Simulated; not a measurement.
**Si4Pd4I3: a short molecular-dynamics run**

Aim: set Si4Pd4I3 (a randomly packed cell, 11 atoms, not relaxed) in motion for 60 steps of 3 fs under a Langevin thermostat at 900 K, and see how temperature, energy and positions respond.

All numbers below are computed with an electronic-structure code (DFT PBE, plane waves, PAW, scalar-relativistic, no spin polarisation).

## 1. Starting point

The cell holds 11 atoms (I3Pd4Si4): a = 5.730 Å, b = 6.016 Å, c = 7.834 Å, α = 96.44°, β = 70.15°, γ = 88.45°.

Structure file:

```
Pd I Si
1.0
     5.60601   -0.29895    1.14939
     0.61094    5.95218   -0.62183
     1.11988   -0.19309    7.75117
Pd I Si
4 3 4
Direct
  0.97263 0.92512 0.08308
  0.81039 0.04145 0.49043
  0.52092 0.61666 0.07620
  0.21742 0.35659 0.37077
  0.15932 0.59734 0.74116
  0.71731 0.57986 0.60137
  0.33581 0.89483 0.44535
  0.81727 0.26465 0.82270
  0.44993 0.07128 0.04265
  0.74084 0.34797 0.26134
  0.28126 0.15333 0.78171
```

## 2. Dynamics

File input.yaml:

```yaml
crystal:
  lattice:
    - [5.606013, -0.298951, 1.149391]
    - [0.610944, 5.95218, -0.62183]
    - [1.119883, -0.193089, 7.751172]
  atoms:
    - { symbol: Pd, position: [0.972626, 0.92512, 0.08308] }
    - { symbol: Pd, position: [0.810393, 0.041453, 0.490433] }
    - { symbol: Pd, position: [0.520922, 0.616656, 0.076196] }
    - { symbol: Pd, position: [0.217418, 0.35659, 0.370774] }
    - { symbol: I, position: [0.159317, 0.597342, 0.74116] }
    - { symbol: I, position: [0.717307, 0.579865, 0.601365] }
    - { symbol: I, position: [0.335814, 0.894832, 0.44535] }
    - { symbol: Si, position: [0.817269, 0.264648, 0.822697] }
    - { symbol: Si, position: [0.449928, 0.071277, 0.042645] }
    - { symbol: Si, position: [0.740836, 0.347966, 0.261338] }
    - { symbol: Si, position: [0.281258, 0.153333, 0.781707] }
  symmetry: { detect: false }
kpoints:
  mp_grid: { grid: [3, 3, 2] }
magnetization:
  spin_polarized: false
scf:
  occupations: { method: gaussian, width: 0.1 }
hamiltonian:
  pseudopotentials: { kind: paw }
  xc: pbe
basis:
  ecutwfc: 420
md:
  timestep: 3.0
  n_steps: 60
  ensemble: nvt_langevin
  temperature: 900.0
  initial_velocities: maxwell_boltzmann
  seed: 270058
```

Run with:

```
$ dft run input.yaml --threads 2 --pin off --max-ram 2560MiB --backend cpu --events-out ev --progress --plain --runs-dir out
```

Log, cut to the lines that bear on the results:

```text
Warning: RAYON_NUM_THREADS=2 ignored (pool sized by the plan → 2); use --threads N
[...]
Pseudopotentials: kind: paw
Pseudopotential: Pd, paw, valence charge 18, recommended cutoff 420 eV (normal), Pd.paw
Pseudopotential: I, paw, valence charge 17, recommended cutoff 420 eV (normal), I.paw
Pseudopotential: Si, paw, valence charge 4, recommended cutoff 420 eV (normal), Si.paw
Functional definition: PBE
[...]
Crystal: 11 atoms, lattice volume = 251.795 Å³
Basis set: ecut = 420 eV, 4931 PW (Γ), exchange–correlation on 80×90×108 points (8 copies of the dense FFT grid, shifted against one another)
Bands: 84, of which v1, the nominal top of the filled ones, is band 70 counted from 1 (69 counted from 0)
Symmetry: 1 space group operations
k-points: 10 of 18 (time reversal used)
[...]
SCF iter   1: F=—  HF=-52967.486821 eV  |F-HF|=—  |Δ(HF+E_count)|=         —  Δρ=4.69e-3  dr2=6.74e-2  ethr=1.77e-3  ⟨swp⟩=7.1  Hψ=3510  notcnv=0  defer=8
[...]
md step     0: t =     0.00 fs  T =   818.2 K  F+E_penalty+E_count = -52967.47925805 eV  E_kin = 1.163340 eV  (10 SCF iters)
[...]
md step     1: t =     3.00 fs  T =   800.5 K  F+E_penalty+E_count = -52967.49663283 eV  E_kin = 1.138179 eV  (8 SCF iters)
[...]
SCF iter   7: F=—  HF=-52967.532976 eV  |F-HF|=—  |Δ(HF+E_count)|=   2.38e-8  Δρ=3.25e-6  dr2=6.65e-8  ethr=2.66e-10  ⟨swp⟩=2.1  Hψ=1117  notcnv=0
```

## 3. More of the same log

The log, continued, cut to the lines that bear on the results:

```text
SCF iter   8: F=-52967.532976 eV  HF=-52967.532976 eV  |F-HF|=3.25e-9  |Δ(HF+E_count)|=   1.24e-8  Δρ=1.34e-6  dr2=8.94e-9  ethr=7.91e-12  ⟨swp⟩=3.0  Hψ=3138  notcnv=0
[...]
md step     2: t =     6.00 fs  T =   813.5 K  F+E_penalty+E_count = -52967.53297604 eV  E_kin = 1.156741 eV  (8 SCF iters)
[...]
md step    16: t =    48.00 fs  T =  2262.4 K  F+E_penalty+E_count = -52969.01465007 eV  E_kin = 3.216847 eV  (7 SCF iters)
[...]
md step    30: t =    90.00 fs  T =  1981.7 K  F+E_penalty+E_count = -52969.85866009 eV  E_kin = 2.817659 eV  (9 SCF iters)
[...]
md step    44: t =   132.00 fs  T =  1312.4 K  F+E_penalty+E_count = -52970.08652941 eV  E_kin = 1.866103 eV  (6 SCF iters)
[...]
md step    58: t =   174.00 fs  T =  1419.3 K  F+E_penalty+E_count = -52970.71453035 eV  E_kin = 2.018047 eV  (6 SCF iters)
md step    59: t =   177.00 fs  T =  1343.3 K  F+E_penalty+E_count = -52970.74433597 eV  E_kin = 1.909979 eV  (6 SCF iters)
[...]
md step    60: t =   180.00 fs  T =  1276.3 K  F+E_penalty+E_count = -52970.77788344 eV  E_kin = 1.814690 eV  (9 SCF iters)
SCF converged after 9 iterations
Free energy (F): -52970.777883 eV
[...]
E sigma→0 (E₀):  -52970.764360 eV
Entropy (-TS):   -0.027047 eV (-2.459 meV/atom)
Fermi energy:    10.168662 eV
[...]
--- Forces (eV/Å), atoms counted from 1 ---
  atom   1  Pd    -0.02615088     0.49718665     0.51993002
  atom   2  Pd    -0.08373427     0.11505494     1.15353614
  atom   3  Pd    -0.12719728     0.23589507    -0.78977667
  atom   4  Pd    -0.91158610    -0.72930649    -0.09875316
  atom   5  I     -0.04693280    -0.80364574    -0.14743274
  atom   6  I      0.32858363    -1.01192717     0.19618335
  atom   7  I     -0.25382487     0.51375105    -1.43367080
  atom   8  Si     0.31856209    -0.01787014    -1.91018963
[...]
--- MD trajectory: 60 steps, t = 0.0 → 180.0 fs ---
  final state: T = 1276.3 K   F+E_penalty+E_count = -52970.77788344 eV   E_kin = 1.814690 eV
```

It took 4.3 min on 2 threads of an x86-64 CPU, shared host; peak memory 0.79 GiB.

## 4. The trajectory

One step in 5; energies are changes from step 0; msd is the mean square displacement from the start, the centre of mass held:

```
time (fs)  T (K)  potential energy change (meV/atom)  msd Si (Å²)  msd I (Å²)  msd Pd (Å²)
      0.0    818                                 0.0        0.000       0.000        0.000
     15.0   1170                               -20.9        0.023       0.002        0.004
     30.0   1821                               -52.8        0.129       0.011        0.015
     45.0   2104                              -127.7        0.300       0.040        0.030
     60.0   1996                              -161.4        0.520       0.095        0.046
     75.0   1823                              -184.9        0.712       0.170        0.070
     90.0   1982                              -216.3        0.858       0.263        0.103
    105.0   1695                              -195.5        1.006       0.357        0.144
    120.0   1306                              -206.5        1.079       0.440        0.196
    135.0   1380                              -247.3        1.058       0.504        0.240
    150.0   1572                              -291.1        1.009       0.583        0.264
    165.0   1585                              -293.9        0.963       0.679        0.278
    180.0   1276                              -299.9        0.920       0.768        0.294
```

time (fs), T (K) and a bar:
```
      0.0        818 
      9.0        959 ###
     15.0       1170 #######
     24.0       1511 ##############
     30.0       1821 #####################
     39.0       1950 ########################
     48.0       2262 ##############################
     54.0       2231 #############################
     63.0       1986 ########################
     69.0       1964 ########################
     78.0       1854 ######################
     87.0       2047 ##########################
     93.0       2044 #########################
    102.0       1691 ##################
    111.0       1477 ##############
    117.0       1420 #############
    126.0       1158 #######
    132.0       1312 ##########
    141.0       1439 #############
    150.0       1572 ################
    156.0       1516 ##############
    165.0       1585 ################
    171.0       1376 ############
    180.0       1276 ##########
```

Bonds that form or break, judged by distance (formed within 1.15 times the sum of covalent radii and held on average over 12 fs, broken when stretched by half; pairs already stretched at the start don't count as bonds):

```
time (fs)      bond   event
     45.0  Si8–Si10   forms
     45.0  Si9–Si10   forms
     57.0    I7–Si9   forms
     87.0   Si8–Si9  breaks
```

Pair distribution over the second half of the run:

```
r (Å)  g Pd–Si  g Si–Si
 0.68     0.00     0.00
 0.84     0.00     0.00
 1.00     0.00     0.00
 1.16     0.00     0.00
 1.32     0.00     0.00
 1.48     0.00     0.00
 1.64     0.00     0.00
 1.80     0.00     0.00
 1.96     0.00     0.00
 2.12     1.41     1.06
 2.28     3.63     1.90
 2.44     2.49     2.10
 2.60     2.58     3.90
```

Main peaks of g(r), and, where a minimum follows, the mean number of second-named atoms round a first-named one up to the next minimum:

```
 pair  peak (Å)  height  minimum (Å)  neighbours
Pd–Si      2.28     3.6            -           -
```

## 5. Snapshots as a file

Positions (Å) and forces (eV/Å):

```xyz
11
Lattice="5.606 -0.299 1.149 0.611 5.952 -0.622 1.120 -0.193 7.751" Properties=species:S:1:pos:R:3:forces:R:3 pbc="T T T" time_fs=24.0 T=1511 dE=-0.4143
Pd    5.976    5.148    1.288    0.247    1.080   -0.670
Pd    5.133   -0.116    4.742   -0.123    0.583    0.436
Pd    3.422    3.537    0.727    0.381   -0.408    0.458
Pd    1.839    1.997    2.861    0.779   -0.723   -0.779
I     2.107    3.394    5.586   -0.247   -0.771    2.539
I     5.136    3.169    5.084    0.435   -0.394   -1.244
I     2.914    5.115    3.264    0.134    1.534   -1.653
Si    5.551    1.016    7.395    0.670   -0.094   -0.123
Si    2.592    0.259    0.687   -0.526   -0.635    1.976
Si    4.320    1.786    2.493   -0.552   -0.567   -0.487
Si    2.618    0.599    6.505   -1.198    0.393   -0.454
11
Lattice="5.606 -0.299 1.149 0.611 5.952 -0.622 1.120 -0.193 7.751" Properties=species:S:1:pos:R:3:forces:R:3 pbc="T T T" time_fs=45.0 T=2104 dE=-1.4044
Pd    5.851    5.108    1.331    0.165    1.133   -0.748
Pd    5.131   -0.081    4.798   -0.013    0.365    0.527
Pd    3.436    3.536    0.706    0.160   -0.120    0.201
Pd    1.855    2.019    2.821   -0.651   -0.472   -0.369
I     2.120    3.421    5.704    0.155   -0.333    2.373
I     5.244    3.201    4.964   -0.077   -0.539   -1.125
I     2.880    5.144    3.196    0.087    0.851   -0.862
Si    5.544    0.830    7.614    0.861    0.083   -0.648
Si    2.538    0.131    0.905   -1.250   -0.813    0.805
Si    3.975    1.619    2.210    1.360   -0.164    0.069
Si    2.539    0.582    6.688   -0.798    0.010   -0.221
11
Lattice="5.606 -0.299 1.149 0.611 5.952 -0.622 1.120 -0.193 7.751" Properties=species:S:1:pos:R:3:forces:R:3 pbc="T T T" time_fs=66.0 T=1974 dE=-1.8457
Pd    5.796    5.068    1.344    0.262    1.072   -0.383
Pd    5.115    0.020    4.884    0.100    0.251    0.530
Pd    3.467    3.550    0.684    0.077   -0.274   -0.064
Pd    1.887    1.988    2.781   -0.535   -0.241   -0.363
I     2.165    3.451    5.873    0.219   -0.201    1.748
I     5.336    3.207    4.798   -0.214   -0.552   -0.797
I     2.836    5.170    3.123   -0.045    0.124    0.623
Si    5.734    0.705    7.708   -0.731   -0.444   -2.298
Si    2.281   -0.095    1.216   -0.939    0.248   -0.988
Si    3.915    1.452    1.941    0.788    0.590    1.651
Si    2.364    0.569    6.851    1.019   -0.573    0.340
11
Lattice="5.606 -0.299 1.149 0.611 5.952 -0.622 1.120 -0.193 7.751" Properties=species:S:1:pos:R:3:forces:R:3 pbc="T T T" time_fs=90.0 T=1982 dE=-2.3794
Pd    5.729    5.052    1.375   -0.753    0.826   -0.097
Pd    5.087    0.128    4.985    0.229    0.176    0.786
Pd    3.497    3.547    0.656   -0.074   -0.520   -0.042
Pd    1.916    1.912    2.709    0.171   -0.404   -0.620
I     2.229    3.436    6.055    0.286   -0.202    0.756
I     5.451    3.194    4.615   -0.518   -0.351   -0.318
I     2.852    5.212    3.045    0.454   -0.229    2.053
Si    5.771    0.579    7.495   -0.786   -0.100   -1.176
Si    1.769   -0.251    1.323    0.953    0.390    0.000
Si    4.040    1.372    1.911   -0.175    0.112    0.097
Si    2.394    0.377    7.036    0.213    0.303   -1.439
11
Lattice="5.606 -0.299 1.149 0.611 5.952 -0.622 1.120 -0.193 7.751" Properties=species:S:1:pos:R:3:forces:R:3 pbc="T T T" time_fs=114.0 T=1477 dE=-2.1841
Pd    5.640    5.125    1.397   -2.844   -0.748   -0.608
Pd    5.056    0.198    5.053   -0.351   -0.053   -0.399
Pd    3.504    3.564    0.588   -0.495   -0.500    0.289
Pd    1.998    1.803    2.619   -0.008    0.161   -0.387
I     2.320    3.441    6.197    0.210   -0.600    0.240
I     5.552    3.194    4.455   -0.578   -0.596   -0.198
I     2.897    5.259    3.062    0.904   -0.287    1.636
Si    5.695    0.436    7.159    0.291    0.359    1.620
Si    1.440   -0.253    1.394    3.187    0.576    0.364
Si    4.135    1.257    1.940   -0.384    1.229   -1.154
Si    2.528    0.144    6.915    0.068    0.458   -1.403
11
Lattice="5.606 -0.299 1.149 0.611 5.952 -0.622 1.120 -0.193 7.751" Properties=species:S:1:pos:R:3:forces:R:3 pbc="T T T" time_fs=135.0 T=1380 dE=-2.7199
Pd    5.527    5.189    1.327   -0.291   -0.716   -0.200
Pd    5.026    0.208    5.060   -0.485   -0.089   -0.124
Pd    3.536    3.576    0.524   -0.768   -0.526    0.321
Pd    2.045    1.751    2.512   -0.919    1.345    0.384
I     2.383    3.407    6.264    0.179   -0.630    0.223
I     5.582    3.229    4.323   -0.304   -0.784   -0.037
I     2.975    5.278    3.134    0.664   -0.483    1.159
Si    5.708    0.359    7.191    0.381    0.389    1.272
Si    1.464   -0.181    1.426    1.128   -0.242   -1.845
Si    4.119    1.296    1.888    0.329    1.415   -1.468
Si    2.558    0.058    6.556    0.087    0.320    0.314
11
Lattice="5.606 -0.299 1.149 0.611 5.952 -0.622 1.120 -0.193 7.751" Properties=species:S:1:pos:R:3:forces:R:3 pbc="T T T" time_fs=156.0 T=1516 dE=-3.2402
Pd    5.505    5.205    1.184    0.151    0.419    0.258
Pd    4.984    0.206    5.053   -0.208    0.005    1.128
Pd    3.511    3.585    0.439   -0.737   -0.413    0.234
Pd    2.061    1.728    2.439   -1.391    0.643    0.449
I     2.409    3.357    6.339    0.308   -0.627    0.043
I     5.584    3.250    4.185    0.099   -0.935    0.129
I     3.076    5.277    3.235    0.144    0.022   -0.369
Si    5.710    0.392    7.469    0.407   -0.444   -2.150
Si    1.605   -0.226    1.243    0.665   -0.018   -1.127
Si    4.116    1.478    1.710    0.311    0.872    0.359
Si    2.559    0.026    6.340    0.251    0.476    1.048
11
Lattice="5.606 -0.299 1.149 0.611 5.952 -0.622 1.120 -0.193 7.751" Properties=species:S:1:pos:R:3:forces:R:3 pbc="T T T" time_fs=180.0 T=1276 dE=-3.2986
Pd    5.529    5.253    1.046   -0.026    0.497    0.520
Pd    4.929    0.251    5.097   -0.084    0.115    1.154
Pd    3.427    3.587    0.388   -0.127    0.236   -0.790
Pd    2.026    1.781    2.380   -0.912   -0.729   -0.099
I     2.459    3.292    6.414   -0.047   -0.804   -0.147
I     5.613    3.270    4.054    0.329   -1.012    0.196
I     3.158    5.259    3.340   -0.254    0.514   -1.434
Si    5.808    0.359    7.481    0.319   -0.018   -1.910
Si    1.885   -0.276    0.927   -0.191    1.824    0.210
Si    4.079    1.820    1.533    0.744   -1.422    1.455
Si    2.658    0.082    6.330    0.250    0.799    0.845
```

## 6. Results

```
                                    quantity                             value
                                      length                  60 steps of 3 fs
            temperature, first and last step                    818 and 1276 K
                    temperature, second half  mean 1514 K, from 1158 to 2044 K
               potential energy, second half      -248 meV/atom from the start
       mean square displacement, second half    Si 0.999, I 0.513, Pd 0.220 Å²
bonds among non-metal atoms formed or broken                                 4
```

In words: Against a set 900 K the second half averages 1514 K with a spread of 215 K (in equilibrium 11 atoms would scatter by about 222 K, over a far longer run); the potential energy of that half lies 248 meV/atom under the start, and the run is not yet in equilibrium. Bonds change: the first event comes at 45.0 fs (Si8–Si10 forms). Over the second half Si atoms stand 1.0 Å (root mean square) from where they began, and the farthest move is 1.5 Å. Settings off the usual here: crystal.symmetry. 180 fs on 11 atoms is far too short and small for converged averages.
